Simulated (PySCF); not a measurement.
**Changing the system itself: SnO⁺**

One physical setting of the base script is moved in each run, with the edits that it forces.

Method: method and basis as typed in the scripts; program: PySCF 2.14.0.

5 further runs of the same task are left out: 1 for a known fault of the program, 4 that didn't finish.

## (1) The starting structure

SnO⁺: 2 atoms, charge 1, spin multiplicity 2.

Bond lengths: Sn1–O2 2.050 Å.

## (2) The base run

Input file input.py:

```python
from pyscf import gto, scf, mp

mol = gto.M(
    atom='Sn 0 0 0; O 0 0 2.05',
    basis='crenbl',
    ecp={'Sn': 'crenbl', 'O': 'crenbl'},
    charge=1,
    spin=1,
    symmetry=True,
    verbose=3,
)
mf = scf.UHF(mol)
mf.kernel()
mp.MP2(mf).kernel()
mf.dip_moment()
print('orbital energies (hartree):', [e[max(0, n-3):n+3].round(4) for e, n in zip(mf.mo_energy, mol.nelec)])
```

Run with:

```bash
python input.py
```

The log of this run is left out.

In short: E(SCF) = -83.385654 Eh, E(MP2) − E(SCF) = -0.32673 Eh, ⟨S²⟩ = 0.809.

The bond length is a typed value, not an optimised one. The dipole of an ion depends on the origin.

## (3) Bond 2.111 Å

Run 1 changes bond length: 2.05 Å → 2.111 Å.

input.py: that of step 2 with these lines changed.

```diff
@@ -3,3 +3,3 @@
 mol = gto.M(
-    atom='Sn 0 0 0; O 0 0 2.05',
+    atom='Sn 0 0 0; O 0 0 2.111',
     basis='crenbl',
```

Run with:

```bash
python input.py
```

Output:

```text
converged SCF energy = -83.3788331375661  <S^2> = 0.8140213  2S+1 = 2.0630282
E(UMP2) = -83.7064323477311  E_corr = -0.327599210165057
E(SCS-UMP2) = -83.6938302798793  E_corr = -0.31499714231317

WARN: System has nonzero charge 1; the dipole moment is origin-dependent.
Location of origin: [0. 0. 0.]

Dipole moment(X, Y, Z, Debye):  0.00000,  0.00000, -3.82163
orbital energies (hartree): [array([-0.7171, -0.7165, -0.7165, -0.2455, -0.2455, -0.1531]), array([-0.7761, -0.6288, -0.6288, -0.2446, -0.2446, -0.2322])]
```

Wall time 0.83 s (1 thread, shared host).

This run: E(SCF) = -83.378833 Eh (+0.1856 eV from the base), E(MP2) − E(SCF) = -0.32760 Eh, ⟨S²⟩ = 0.814.

## (4) Bond 1.988 Å

Run 2 changes bond length: 2.05 Å → 1.988 Å.

input.py: that of step 2 with these lines changed.

```diff
@@ -3,3 +3,3 @@
 mol = gto.M(
-    atom='Sn 0 0 0; O 0 0 2.05',
+    atom='Sn 0 0 0; O 0 0 1.988',
     basis='crenbl',
```

Run with:

```bash
python input.py
```

Output:

```text
converged SCF energy = -83.3907343774162  <S^2> = 0.80468467  2S+1 = 2.0539568
E(UMP2) = -83.7167281275029  E_corr = -0.32599375008672
E(SCS-UMP2) = -83.7038038722805  E_corr = -0.313069494864293

WARN: System has nonzero charge 1; the dipole moment is origin-dependent.
Location of origin: [0. 0. 0.]

Dipole moment(X, Y, Z, Debye):  0.00000,  0.00000, -3.22236
orbital energies (hartree): [array([-0.74  , -0.74  , -0.7157, -0.2372, -0.2372, -0.1347]), array([-0.7632, -0.6593, -0.6593, -0.2347, -0.2347, -0.2296])]
```

Wall time 0.82 s (1 thread, shared host).

This run: E(SCF) = -83.390734 Eh (-0.1382 eV from the base), E(MP2) − E(SCF) = -0.32599 Eh, ⟨S²⟩ = 0.805.

## (5) Electric field 0.001 a.u.

Run 3 changes electric field: none → 0.001 a.u.; point-group symmetry: on → off.

input.py: that of step 2 with these lines changed.

```diff
@@ -8,3 +8,2 @@
     spin=1,
-    symmetry=True,
     verbose=3,
@@ -12,2 +11,7 @@
 mf = scf.UHF(mol)
+field = 0.001  # electric field along z, atomic units
+h = mf.get_hcore() + field*mol.intor('int1e_r')[2]
+mf.get_hcore = lambda *args: h
+e_nuc = mol.energy_nuc() - field*mol.atom_charges() @ mol.atom_coords()[:, 2]
+mf.energy_nuc = lambda *args: e_nuc
 mf.kernel()
```

Run with:

```bash
python input.py
```

Output:

```text
WARN: HOMO -0.658381481791827 >= LUMO -0.658381481791827

converged SCF energy = -83.3842853777981  <S^2> = 0.81055743  2S+1 = 2.0596674
E(UMP2) = -83.7113907346446  E_corr = -0.327105356846515
E(SCS-UMP2) = -83.6985878176831  E_corr = -0.314302439884957

WARN: System has nonzero charge 1; the dipole moment is origin-dependent.
Location of origin: [0. 0. 0.]

Dipole moment(X, Y, Z, Debye):  0.00000, -0.00000, -3.43012
orbital energies (hartree): [array([-0.7266, -0.7266, -0.7164, -0.2411, -0.2411, -0.1438]), array([-0.7697, -0.6412, -0.6412, -0.2395, -0.2395, -0.2301])]
```

Wall time 0.83 s (1 thread, shared host).

Outcome: E(SCF) = -83.384285 Eh, E(MP2) − E(SCF) = -0.32711 Eh, ⟨S²⟩ = 0.811.

## (6) Bond 2.193 Å

Run 4 changes bond length: 2.05 Å → 2.193 Å.

input.py: that of step 2 with these lines changed.

```diff
@@ -3,3 +3,3 @@
 mol = gto.M(
-    atom='Sn 0 0 0; O 0 0 2.05',
+    atom='Sn 0 0 0; O 0 0 2.193',
     basis='crenbl',
```

Run with:

```bash
python input.py
```

Output:

```text
converged SCF energy = -83.3677267374756  <S^2> = 0.82525854  2S+1 = 2.0738935
E(UMP2) = -83.6967473625393  E_corr = -0.329020625063691
E(SCS-UMP2) = -83.6842242044635  E_corr = -0.316497466987857

WARN: System has nonzero charge 1; the dipole moment is origin-dependent.
Location of origin: [0. 0. 0.]

Dipole moment(X, Y, Z, Debye):  0.00000,  0.00000, -4.19743
orbital energies (hartree): [array([-0.7161, -0.7037, -0.7037, -0.2505, -0.2505, -0.1656]), array([-0.7842, -0.6089, -0.6089, -0.2509, -0.2509, -0.2352])]
```

It took 0.83 s on 1 thread, shared host.

This run: E(SCF) = -83.367727 Eh (+0.4878 eV from the base), E(MP2) − E(SCF) = -0.32902 Eh, ⟨S²⟩ = 0.825.

## (7) Side by side

| run | E(SCF) (hartree) | from base (eV) | after the SCF |
| --- | --- | --- | --- |
| base | -83.385654 | 0 | MP2 correlation -8.891 eV |
| bond 2.111 Å | -83.378833 | +0.1856 | MP2 correlation -8.914 eV |
| bond 1.988 Å | -83.390734 | -0.1382 | MP2 correlation -8.871 eV |
| electric field 0.001 a.u. | -83.384285 | not comparable | MP2 correlation -8.901 eV |
| bond 2.193 Å | -83.367727 | +0.4878 | MP2 correlation -8.953 eV |

**Reading.** The largest comparable shift of the SCF energy, +0.488 eV, comes with the run “bond 2.193 Å”.
